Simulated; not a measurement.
# Co3Ru: from a guess to a relaxed structure, part 2 of 3

Where does this trial cell of Co3Ru go when cell and atoms are let free?

DFT PBE, scalar-relativistic, plane waves, PAW. The steps go on from the part before.

## Step 3: A loose first relaxation

The input, input.yaml:

```yaml
crystal:
  lattice:
    - [2.92865925, 0.0, 0.0]
    - [0.0, 2.92865925, 0.0]
    - [0.0, 0.0, 5.3956852]
  atoms:
    - { symbol: Co, position: [0.0, 0.0, 0.6527989], spin: 3.0 }
    - { symbol: Co, position: [0.0, 0.0, 0.3472011], spin: 3.0 }
    - { symbol: Co, position: [0.0, 0.0, 0.0], spin: 3.0 }
    - { symbol: Ru, position: [0.5, 0.5, 0.5] }
basis:
  ecutwfc: 420
kpoints:
  mp_grid: { grid: [6, 6, 4] }
hamiltonian:
  xc: pbe
scf:
  occupations: { method: gaussian, width: 0.1 }
  lower_state_search: "off"
output:
  forces: true
  stress: true
  eigenvalues: true
  populations: true
magnetization:
  spin_polarized: true
relax:
  adjacent_minimum: "off"
  f_tol: 0.04
  max_steps: 70
  cell: { stress_tol: 0.4 }
```

Command:

```bash
$ dft run input.yaml --threads 1 --pin off --max-ram 2560MiB --backend cpu --events-out ev --progress --plain --runs-dir out
```

Standard output:

```text
Warning: RAYON_NUM_THREADS=1 ignored (pool sized by the plan → 1); use --threads N
Engine: dft, x86_64-unknown-linux-gnu
Pseudopotentials: kind: paw
Pseudopotential: Co, paw, valence charge 17, recommended cutoff 420 eV (normal), Co.paw
Pseudopotential: Ru, paw, valence charge 16, recommended cutoff 420 eV (normal), Ru.paw
Functional definition: PBE
  parameter kappa = 0.804
  parameter beta = 0.06672455060314922
  exchange = pbe_x(kappa = kappa, mu = beta*pi^2/3)
  correlation = pbe_c(beta = beta)
Crystal: 4 atoms, lattice volume = 46.279 Å³
Basis set: ecut = 420 eV, 895 PW (Γ), exchange–correlation on 40×40×80 points (8 copies of the dense FFT grid, shifted against one another)
Bands: 46, of which v1, the nominal top of the filled ones, is band 34 counted from 1 (33 counted from 0)
Symmetry: 16 space group operations
Space group: P4/mmm (ITA 123), of the structure as read, at distance tolerance 3.6e-5 Å
Magnetic group: BNS 123.339 (UNI 999), of the structure as read, at distance tolerance 3.6e-5 Å
k-points: 30 of 144
Non-local potential: Co, projectors of the file, l = 0: 3, l = 1: 2, l = 2: 3, l = 3: 1
Non-local potential: Ru, projectors of the file, l = 0: 3, l = 1: 2, l = 2: 2, l = 3: 1
PAW form: soft (Blöchl's): semilocal exchange-correlation on the pseudo side does not see the compensation charge
PAW one-centre angular grid: Co, 590 points (default); XC on 64 Gauss nodes
PAW one-centre angular grid: Ru, 590 points (default); XC on 64 Gauss nodes
Initial density: superposition of atomic densities (chi_scale 0.1, normalization cell)
Starting moments: Σ|m| = 9 μB on 3 of 4 sites
Initial wavefunctions: pseudopotential atomic-orbital guess
Functional: x = pbe(κ = 0.804, μ = 0.2195149727645171), c = pbe(β = 0.06672455060314922)
SCF iter   1: F=—  HF=-21246.677689 eV  |F-HF|=—  |Δ(HF+E_count)|=         —  Δρ=3.24e-1 (↑8.94e-2 ↓3.24e-1)  dr2=4.48e1  dr2_m=1.38e1  M=4.517 μB ∫|m|=4.537 μB  β_m=0.30  ethr=3.10e-3  ⟨swp⟩=6.2  Hψ=10980  notcnv=0  defer=16
preconditioner: auto → Kerker (q_TF=auto, 2.902 Å⁻¹)  [metal: Δε(μ)=0.014 eV  Ē_g=11.242 eV  σ=0.100 eV  W_gap=0.08  n_scr=16 (ndim 8)  ℏωp=32.3 eV  f_vac=0.000  D(μ)=4.43/eV (n_scr^D=54)]
spin=Collinear: Kerker preconditioning applied to the charge; magnetization (m = ρ↑ − ρ↓) channel mixes plain (no charge-response kernel on spin).
SCF iter   2: F=—  HF=-21244.182274 eV  |F-HF|=—  |Δ(HF+E_count)|=    2.50e0  Δρ=1.56e-1 (↑1.53e-1 ↓1.56e-1)  dr2=1.05e1  dr2_m=5.94e0  M=5.826 μB ∫|m|=5.867 μB  β_m=0.30  ethr=3.10e-3  ⟨swp⟩=3.1  Hψ=6088  notcnv=0  defer=280
SCF iter   3: F=—  HF=-21243.686031 eV  |F-HF|=—  |Δ(HF+E_count)|=   4.96e-1  Δρ=1.77e-1 (↑1.18e-1 ↓1.77e-1)  dr2=1.67e1  dr2_m=7.05e0  M=5.938 μB ∫|m|=5.976 μB  β_m=0.30  ethr=3.10e-3  ⟨swp⟩=2.5  Hψ=4739  notcnv=0  defer=291
SCF iter   4: F=—  HF=-21243.369124 eV  |F-HF|=—  |Δ(HF+E_count)|=   3.17e-1  Δρ=1.19e-1 (↑1.07e-1 ↓1.19e-1)  dr2=4.28e0  dr2_m=4.98e0  M=5.998 μB ∫|m|=6.044 μB  β_m=0.30  ethr=3.10e-3  ⟨swp⟩=2.0  Hψ=3513  notcnv=0  defer=284
SCF iter   5: F=—  HF=-21243.616675 eV  |F-HF|=—  |Δ(HF+E_count)|=   2.48e-1  Δρ=2.51e-1 (↑1.15e-1 ↓2.51e-1)  dr2=2.05e1  dr2_m=1.11e1  M=5.236 μB ∫|m|=5.315 μB  β_m=0.30  ethr=3.10e-3  ⟨swp⟩=2.6  Hψ=4365  notcnv=0  defer=285
SCF iter   6: F=—  HF=-21242.983480 eV  |F-HF|=—  |Δ(HF+E_count)|=   6.33e-1  Δρ=1.11e-1 (↑1.11e-1 ↓1.07e-1)  dr2=4.52e-1  dr2_m=4.91e0  M=5.982 μB ∫|m|=6.072 μB  β_m=0.30  ethr=3.10e-3  ⟨swp⟩=2.0  Hψ=3975  notcnv=0  defer=284
SCF iter   7: F=—  HF=-21243.318186 eV  |F-HF|=—  |Δ(HF+E_count)|=   3.35e-1  Δρ=9.95e-2 (↑9.00e-2 ↓9.95e-2)  dr2=5.63e-1  dr2_m=3.70e0  M=5.601 μB ∫|m|=5.691 μB  β_m=0.30  ethr=6.74e-4  ⟨swp⟩=1.9  Hψ=3273  notcnv=0  defer=284
Mixer restart at iter 7: flushing history
spin-set hold released at iteration 7 (the charge has settled, or the pull on large starting moments outlasts its swing): the magnetisation degrees of freedom join the quasi-Newton model from the next iteration; the mixer history was flushed
SCF iter   8: F=—  HF=-21243.576807 eV  |F-HF|=—  |Δ(HF+E_count)|=   2.59e-1  Δρ=8.57e-2 (↑7.94e-2 ↓8.57e-2)  dr2=9.54e-1  dr2_m=2.63e0  M=5.333 μB ∫|m|=5.425 μB  β_m=0.65  ethr=6.74e-4  ⟨swp⟩=2.0  Hψ=3288  notcnv=0  defer=283
SCF iter   9: F=—  HF=-21244.989183 eV  |F-HF|=—  |Δ(HF+E_count)|=    1.41e0  Δρ=2.13e-1 (↑8.85e-2 ↓2.13e-1)  dr2=2.65e1  dr2_m=4.61e0  M=4.164 μB ∫|m|=4.271 μB  β_m=0.14  ethr=6.74e-4  ⟨swp⟩=2.9  Hψ=5906  notcnv=0  defer=277  recentre
SCF iter  10: F=—  HF=-21243.829437 eV  |F-HF|=—  |Δ(HF+E_count)|=    1.16e0  Δρ=7.18e-2 (↑5.90e-2 ↓7.18e-2)  dr2=6.44e-1  dr2_m=1.64e0  M=4.776 μB ∫|m|=4.875 μB  β_m=0.36  ethr=6.74e-4  ⟨swp⟩=3.0  Hψ=5634  notcnv=0  defer=284
SCF iter  11: F=—  HF=-21244.435603 eV  |F-HF|=—  |Δ(HF+E_count)|=   6.06e-1  Δρ=5.51e-2 (↑5.51e-2 ↓3.65e-2)  dr2=7.35e-1  dr2_m=6.86e-1  M=2.123 μB ∫|m|=2.278 μB  β_m=0.31  ethr=6.74e-4  ⟨swp⟩=2.2  Hψ=4405  notcnv=0  defer=282
SCF iter  12: F=—  HF=-21244.528180 eV  |F-HF|=—  |Δ(HF+E_count)|=   9.26e-2  Δρ=4.21e-2 (↑2.49e-2 ↓4.21e-2)  dr2=1.01e0  dr2_m=2.26e-1  M=1.256 μB ∫|m|=1.396 μB  β_m=0.66  ethr=6.74e-4  ⟨swp⟩=2.1  Hψ=3447  notcnv=0  defer=273
SCF iter  13: F=—  HF=-21244.533586 eV  |F-HF|=—  |Δ(HF+E_count)|=   5.41e-3  Δρ=2.08e-2 (↑1.80e-2 ↓2.08e-2)  dr2=2.06e-1  dr2_m=1.02e-1  M=1.285 μB ∫|m|=1.397 μB  β_m=0.83  ethr=6.74e-4  ⟨swp⟩=2.1  Hψ=3357  notcnv=0  defer=244
SCF iter  14: F=—  HF=-21244.568977 eV  |F-HF|=—  |Δ(HF+E_count)|=   3.54e-2  Δρ=8.56e-3 (↑8.15e-3 ↓8.56e-3)  dr2=3.40e-2  dr2_m=2.21e-2  M=0.923 μB ∫|m|=0.991 μB  β_m=0.91  ethr=3.07e-4  ⟨swp⟩=2.1  Hψ=3640  notcnv=0  defer=249
SCF iter  15: F=—  HF=-21244.579748 eV  |F-HF|=—  |Δ(HF+E_count)|=   1.08e-2  Δρ=3.97e-3 (↑3.97e-3 ↓3.36e-3)  dr2=7.30e-3  dr2_m=1.98e-3  M=0.526 μB ∫|m|=0.576 μB  β_m=0.96  ethr=5.07e-5  ⟨swp⟩=2.6  Hψ=4836  notcnv=0  defer=252
SCF iter  16: F=—  HF=-21244.579475 eV  |F-HF|=—  |Δ(HF+E_count)|=   2.73e-4  Δρ=2.90e-3 (↑2.32e-3 ↓2.90e-3)  dr2=1.09e-2  dr2_m=5.21e-4  M=0.462 μB ∫|m|=0.522 μB  β_m=0.98  ethr=1.09e-5  ⟨swp⟩=2.0  Hψ=4104  notcnv=0  defer=253
SCF iter  17: F=—  HF=-21244.580410 eV  |F-HF|=—  |Δ(HF+E_count)|=   9.35e-4  Δρ=5.79e-3 (↑3.01e-3 ↓5.79e-3)  dr2=3.30e-2  dr2_m=9.99e-4  M=0.480 μB ∫|m|=0.537 μB  β_m=0.80  ethr=1.09e-5  ⟨swp⟩=2.0  Hψ=2979  notcnv=0  defer=253  recentre
SCF iter  18: F=—  HF=-21244.579459 eV  |F-HF|=—  |Δ(HF+E_count)|=   9.52e-4  Δρ=1.91e-3 (↑7.31e-4 ↓1.91e-3)  dr2=2.25e-3  dr2_m=3.43e-4  M=0.490 μB ∫|m|=0.546 μB  β_m=0.90  ethr=1.09e-5  ⟨swp⟩=1.3  Hψ=2586  notcnv=0  defer=250
SCF iter  19: F=—  HF=-21244.579436 eV  |F-HF|=—  |Δ(HF+E_count)|=   2.30e-5  Δρ=1.07e-3 (↑3.89e-4 ↓1.07e-3)  dr2=6.16e-4  dr2_m=1.09e-4  M=0.480 μB ∫|m|=0.540 μB  β_m=0.95  ethr=3.36e-6  ⟨swp⟩=1.0  Hψ=2511  notcnv=0  defer=250
SCF iter  20: F=—  HF=-21244.579467 eV  |F-HF|=—  |Δ(HF+E_count)|=   3.18e-5  Δρ=9.55e-4 (↑9.55e-4 ↓7.73e-4)  dr2=1.14e-3  dr2_m=8.49e-6  M=0.483 μB ∫|m|=0.543 μB  β_m=0.79  ethr=9.20e-7  ⟨swp⟩=2.0  Hψ=3165  notcnv=0  defer=250
SCF iter  21: F=—  HF=-21244.579429 eV  |F-HF|=—  |Δ(HF+E_count)|=   3.85e-5  Δρ=2.50e-4 (↑2.12e-4 ↓2.50e-4)  dr2=9.99e-6  dr2_m=1.63e-5  M=0.481 μB ∫|m|=0.538 μB  β_m=0.86  ethr=9.20e-7  ⟨swp⟩=1.0  Hψ=2507  notcnv=0  defer=250
SCF iter  22: F=—  HF=-21244.579240 eV  |F-HF|=—  |Δ(HF+E_count)|=   1.89e-4  Δρ=5.78e-4 (↑2.90e-4 ↓5.78e-4)  dr2=3.07e-4  dr2_m=1.47e-5  M=0.481 μB ∫|m|=0.536 μB  β_m=0.86  ethr=1.49e-8  ⟨swp⟩=2.1  Hψ=4421  notcnv=0  defer=250
SCF iter  23: F=—  HF=-21244.579232 eV  |F-HF|=—  |Δ(HF+E_count)|=   8.65e-6  Δρ=1.20e-4 (↑1.08e-4 ↓1.20e-4)  dr2=1.30e-5  dr2_m=1.56e-6  M=0.481 μB ∫|m|=0.536 μB  β_m=0.55  ethr=1.49e-8  ⟨swp⟩=2.1  Hψ=3331  notcnv=0  defer=250
SCF iter  24: F=—  HF=-21244.579231 eV  |F-HF|=—  |Δ(HF+E_count)|=   8.85e-7  Δρ=2.42e-5 (↑2.42e-5 ↓2.24e-5)  dr2=3.15e-7  dr2_m=1.14e-7  M=0.481 μB ∫|m|=0.535 μB  β_m=0.65  ethr=1.49e-8  ⟨swp⟩=1.1  Hψ=2499  notcnv=0  defer=250
SCF iter  25: F=—  HF=-21244.579231 eV  |F-HF|=—  |Δ(HF+E_count)|=   5.98e-8  Δρ=2.50e-5 (↑2.43e-5 ↓2.50e-5)  dr2=1.07e-6  dr2_m=6.40e-9  M=0.481 μB ∫|m|=0.535 μB  β_m=0.65  ethr=4.71e-10  ⟨swp⟩=2.1  Hψ=3601  notcnv=0  defer=250
iter 26 did not close the SCF: its close was put off for a magnetic moment that had not settled (scf_convergence_deferred on its scf_iter line)
SCF iter  26: F=-21244.579231 eV  HF=-21244.579231 eV  |F-HF|=4.51e-10  |Δ(HF+E_count)|=   1.60e-8  Δρ=3.38e-6 (↑2.91e-6 ↓3.38e-6)  dr2=7.49e-9  dr2_m=2.26e-9  M=0.481 μB ∫|m|=0.535 μB  β_m=0.82  ethr=1.49e-10  ⟨swp⟩=9.4  Hψ=11768  notcnv=0
SCF iter  27: F=-21244.579231 eV  HF=-21244.579231 eV  |F-HF|=2.03e-8  |Δ(HF+E_count)|=   5.33e-9  Δρ=4.06e-6 (↑3.78e-6 ↓4.06e-6)  dr2=2.20e-8  dr2_m=2.55e-10  M=0.481 μB ∫|m|=0.535 μB  ethr=1.12e-11  ⟨swp⟩=2.0  Hψ=7938  notcnv=0
SCF 1 converged in 27 iterations: F = -21244.579231 eV  dr2 = 2.20e-8
relax step   1: F+E_penalty+E_count = -21244.57923084 eV  Δ(F+E_penalty+E_count) = +0.000e0 eV  max|allowed force component| = 1.810e1 eV/Å  Δτ_max = 0.0000 Å  P = +112.615 GPa  Ω = 46.279 Å³  (27 SCF iters, dr2 threshold 1.00e-7 eV, accepted)
[... from here on, the SCF cycles and remarks between the steps are left out, and one step in 2 is shown ...]
relax step   2: F+E_penalty+E_count = -21248.79462252 eV  Δ(F+E_penalty+E_count) = -4.215e0 eV  max|allowed force component| = 7.180e0 eV/Å  Δτ_max = 0.0588 Å  P = +57.051 GPa  Ω = 50.641 Å³  energy of the carried Pulay correction = -1.046e-2 eV  (26 SCF iters, dr2 threshold 4.00e-7 eV, accepted)
relax step   4: F+E_penalty+E_count = -21251.73764887 eV  Δ(F+E_penalty+E_count) = -1.051e0 eV  max|allowed force component| = 1.334e0 eV/Å  Δτ_max = 0.0294 Å  P = +15.247 GPa  Ω = 56.394 Å³  energy of the carried Pulay correction = -2.292e-2 eV  (19 SCF iters, dr2 threshold 4.00e-7 eV, accepted)
relax step   6: F+E_penalty+E_count = -21252.49539147 eV  Δ(F+E_penalty+E_count) = -2.419e-1 eV  max|allowed force component| = 6.461e-1 eV/Å  Δτ_max = 0.0398 Å  P = -4.074 GPa  Ω = 56.612 Å³  energy of the carried Pulay correction = -2.336e-2 eV  (17 SCF iters, dr2 threshold 4.00e-7 eV, accepted)
relax step   8: F+E_penalty+E_count = -21252.62331734 eV  Δ(F+E_penalty+E_count) = -6.287e-2 eV  max|allowed force component| = 4.529e-1 eV/Å  Δτ_max = 0.0270 Å  P = -2.318 GPa  Ω = 53.623 Å³  energy of the carried Pulay correction = -1.709e-2 eV  (20 SCF iters, dr2 threshold 4.00e-7 eV, accepted)
relax step  10: F+E_penalty+E_count = -21252.61404011 eV  Δ(F+E_penalty+E_count) = +1.893e-1 eV  max|allowed force component| = 1.611e0 eV/Å  Δτ_max = 0.0791 Å  P = +6.313 GPa  Ω = 46.796 Å³  energy of the carried Pulay correction = -1.292e-3 eV  (18 SCF iters, dr2 threshold 4.00e-7 eV, rejected (line search))
relax step  12: F+E_penalty+E_count = -21252.82582671 eV  Δ(F+E_penalty+E_count) = -2.877e-3 eV  max|allowed force component| = 4.545e-2 eV/Å  Δτ_max = 0.0080 Å  P = +0.198 GPa  Ω = 49.661 Å³  energy of the carried Pulay correction = -8.197e-3 eV  (14 SCF iters, dr2 threshold 4.00e-7 eV, accepted)
relax step  14: F+E_penalty+E_count = -21253.62015449 eV  Δ(F+E_penalty+E_count) = -7.944e-1 eV  max|allowed force component| = 3.851e-1 eV/Å  Δτ_max = 0.0000 Å  P = +19.177 GPa  Ω = 49.711 Å³  stress off target by 5.18e1 GPa  SCF on the basis re-selected at this cell (its energy is not comparable with the rows above)  (19 SCF iters)
relax step  16: F+E_penalty+E_count = -21254.41399697 eV  Δ(F+E_penalty+E_count) = -3.242e-1 eV  max|allowed force component| = 3.652e-1 eV/Å  Δτ_max = 0.0013 Å  P = +5.857 GPa  Ω = 51.105 Å³  energy of the carried Pulay correction = -2.139e-3 eV  (18 SCF iters, dr2 threshold 4.00e-7 eV, accepted)
relax step  18: F+E_penalty+E_count = -21254.63957571 eV  Δ(F+E_penalty+E_count) = -4.412e-2 eV  max|allowed force component| = 1.388e-1 eV/Å  Δτ_max = 0.0106 Å  P = +1.448 GPa  Ω = 51.691 Å³  energy of the carried Pulay correction = -3.509e-3 eV  (18 SCF iters, dr2 threshold 4.00e-7 eV, accepted)
relax step  20: F+E_penalty+E_count = -21254.64910086 eV  Δ(F+E_penalty+E_count) = -4.748e-3 eV  max|allowed force component| = 6.798e-3 eV/Å  Δτ_max = 0.0077 Å  P = +0.094 GPa  Ω = 51.689 Å³  energy of the carried Pulay correction = -3.631e-3 eV  (12 SCF iters, dr2 threshold 4.00e-7 eV, accepted)
relax step  22: F+E_penalty+E_count = -21254.76197183 eV  Δ(F+E_penalty+E_count) = -2.586e-2 eV  max|allowed force component| = 4.754e-2 eV/Å  Δτ_max = 0.0180 Å  P = +3.569 GPa  Ω = 51.351 Å³  energy of the carried Pulay correction = +2.504e-4 eV  (15 SCF iters, dr2 threshold 4.00e-7 eV, accepted)
relax step  24: F+E_penalty+E_count = -21254.77656240 eV  Δ(F+E_penalty+E_count) = -2.100e-3 eV  max|allowed force component| = 1.214e-4 eV/Å  Δτ_max = 0.0015 Å  P = -0.034 GPa  Ω = 52.367 Å³  energy of the carried Pulay correction = -6.281e-4 eV  (9 SCF iters, dr2 threshold 4.00e-7 eV, accepted)
relax step  25: F+E_penalty+E_count = -21254.77737323 eV  Δ(F+E_penalty+E_count) = -8.108e-4 eV  max|allowed force component| = 5.570e-4 eV/Å  Δτ_max = 0.0000 Å  P = -0.027 GPa  Ω = 52.367 Å³  stress off target by 8.14e-2 GPa  SCF on the basis re-selected at this cell (its energy is not comparable with the rows above)  (9 SCF iters)
[... 1 line left out ...]
SCF converged after 9 iterations
Magnetization: 5.0453 μB (36.0226 up, 30.9774 down)
Absolute magnetization: 5.4168 μB (∫|ρ↑−ρ↓|, with the PAW one-centre terms)
Spin contamination: 0.1846 ħ² per cell (⟨S²⟩ above its minimum at these occupations)
Per-site moments (μB) at R_I (Å): [(1.5342406857953286, 0.9386499578910484), (1.5342406857953286, 0.9386499578910481), (1.9910125621230275, 0.9386499578910481), (0.05740993365755758, 1.0365648525075069)]
Free energy (F): -21254.777373 eV
Harris-Foulkes:  -21254.777373 eV  (|F-HF|=2.76e-10)
Internal energy: -21254.755429 eV  (E = F + TS)
E sigma→0 (E₀):  -21254.766401 eV
Entropy (-TS):   -0.021944 eV (-5.486 meV/atom)
Fermi energy:    17.381334 eV
--- Per-component energies (eV) ---
  E_band       = -951.247020
  E_kinetic    = 1871.915917
  E_local      = -10927.848094  (includes V_loc(G=0)·N_el)
  E_nonlocal   = 1714.316110
  E_hartree    = 4468.623748
  E_xc         = -664.159830
  E_vxc        = -850.145219  (∫ρ·V_xc dr)
  E_paw        = -8011.621470  (= ΣΔE_a)
  E_vpaw       = -1696.733990  (= ΣTr[D̂ρ^β])
  E_aug_tail   = -0.000041  (compensation charges beyond the density's cutoff)
  E_ewald      = -9705.981770
  E_smearing   = -0.021944  (= −TS)
  E_closure    = 0.000000  (closes the sum)
  Σ components = -21254.777373   (vs F -21254.777373, Δ=0.00e0)
--- Forces (eV/Å), atoms counted from 1 ---
  atom   1  Co    -0.00000000     0.00000000     0.00055702
  atom   2  Co     0.00000000    -0.00000000    -0.00055702
  atom   3  Co    -0.00000000     0.00000000     0.00000000
  atom   4  Ru     0.00000000     0.00000000     0.00000000
  max |Σ_I F_I| component: 2.51e-29 eV/Å
--- Stress (GPa, compression-positive) ---
       -0.081249       0.000000       0.000000
        0.000000      -0.081249       0.000000
        0.000000       0.000000       0.081408
  P = ⅓ Tr σ = -0.0270 GPa (-0.270 kbar)
--- Band table (eV; the first three rows and the last of 60) ---
[... 4 lines left out ...]
--- Relaxed structure (22 steps of the walk, 21 accepted, 3 SCFs on fresh bases) ---
  F+E_penalty+E_count = -21254.77737323 eV   max|allowed force component| = 5.570e-4 eV/Å   (the final SCF, on the basis selected at the relaxed cell)
  cell:  # Å, volume = 52.3673 Å³
    - [2.512884490927289, -5.48874504118161e-33, 2.712129442628535e-32]
    - [-3.917726782524977e-33, 2.512884490927289, 3.3482326637619476e-33]
    - [4.562595885372477e-32, 6.168696283125774e-33, 8.293062276030215]
  atoms:
    - { symbol: Co, position: [1.4174031834994388e-33, -3.4293589236868676e-35, 0.7256122076871578] }
    - { symbol: Co, position: [3.669733854703337e-33, -3.4293589236868676e-35, 0.2743877923128421] }
    - { symbol: Co, position: [6.139563860481007e-35, -4.482570278527046e-35, -1.0046936879170657e-20] }
    - { symbol: Ru, position: [0.5000000000000001, 0.5000000000000001, 0.5000000000000001] }
--- Löwdin populations: 4 sites ---
  site symbol       q [e]    m [muB]
     0     Co     16.7027     1.5422
     1     Co     16.7027     1.5422
     2     Co     16.7362     1.9948
     3     Ru     16.1274     0.0838
  spilling = 0.010910 (of n_electrons = 67.000000)
```

Run time: 2.9 min. Hardware: 1 thread of Intel Xeon 6975P-C (Granite Rapids), shared host; peak memory 0.48 GiB.

The steps of the relaxation:

```
step  energy from step 1 (eV/cell)  largest force component (eV/Å)  pressure (GPa)  volume (Å³)
   1                        0.0000                         18.1044          112.62        46.28
   2                       -4.2154                          7.1803           57.05        50.64
   3                       -6.1077                          3.2004           33.23        53.89
   4                       -7.1584                          1.3342           15.25        56.39
   5                       -7.6743                          0.8030            2.07        57.76
   6                       -7.9162                          0.6461           -4.07        56.61
   7                       -7.9812                          0.0447           -0.14        54.98
   8                       -8.0441                          0.4529           -2.32        53.62
   9                       -8.2241                          0.1765           -1.31        50.80
  10                       -8.0348                          1.6115            6.31        46.80
  11                       -8.2437                          0.1195           -0.42        50.02
  12                       -8.2466                          0.0454            0.20        49.66
  13                       -8.2466                          0.0054           -0.16        49.71
  14                       -9.0409                          0.3851           19.18        49.71
  15                       -9.5106                          0.6927            9.59        50.76
  16                       -9.8348                          0.3652            5.86        51.11
  17                      -10.0162                          0.0605            2.76        51.60
  18                      -10.0603                          0.1388            1.45        51.69
  19                      -10.0651                          0.1791           -1.80        52.07
  20                      -10.0699                          0.0068            0.09        51.69
  21                      -10.1569                          0.0341            2.87        51.69
  22                      -10.1827                          0.0475            3.57        51.35
  23                      -10.1952                          0.0046           -1.34        52.76
  24                      -10.1973                          0.0001           -0.03        52.37
  25                      -10.1981                          0.0006           -0.03        52.37
```

Step 1 is the start. Steps 14, 21, 25 each repeat the geometry before them on a plane-wave basis chosen anew, so the energy can jump there without any move. Step 10 was tried and not accepted.

|  | before | after | change |
| --- | --- | --- | --- |
| a (Å) | 2.929 | 2.513 | -14.2 % |
| b (Å) | 2.929 | 2.513 | -14.2 % |
| c (Å) | 5.396 | 8.293 | +53.7 % |
| volume (Å³/atom) | 11.57 | 13.09 | +13.2 % |
| shortest distance (Å) | 1.649 | 2.276 | +38.0 % |
| space group (0.01 Å) | P4/mmm | P4/mmm | same |

Forces and stress were held to the start's 16 operations: a distortion of lower symmetry was not tested.

Site by site:

```csv
atom,moment in the atom's sphere (μB),Löwdin electrons
Co1,1.53,16.70
Co2,1.53,16.70
Co3,1.99,16.74
Ru4,0.06,16.13
```

The Löwdin counts miss 0.73 of the 67 electrons, which the atomic orbitals do not span, so they are no charges.

(Continued in part 3 of 3.)
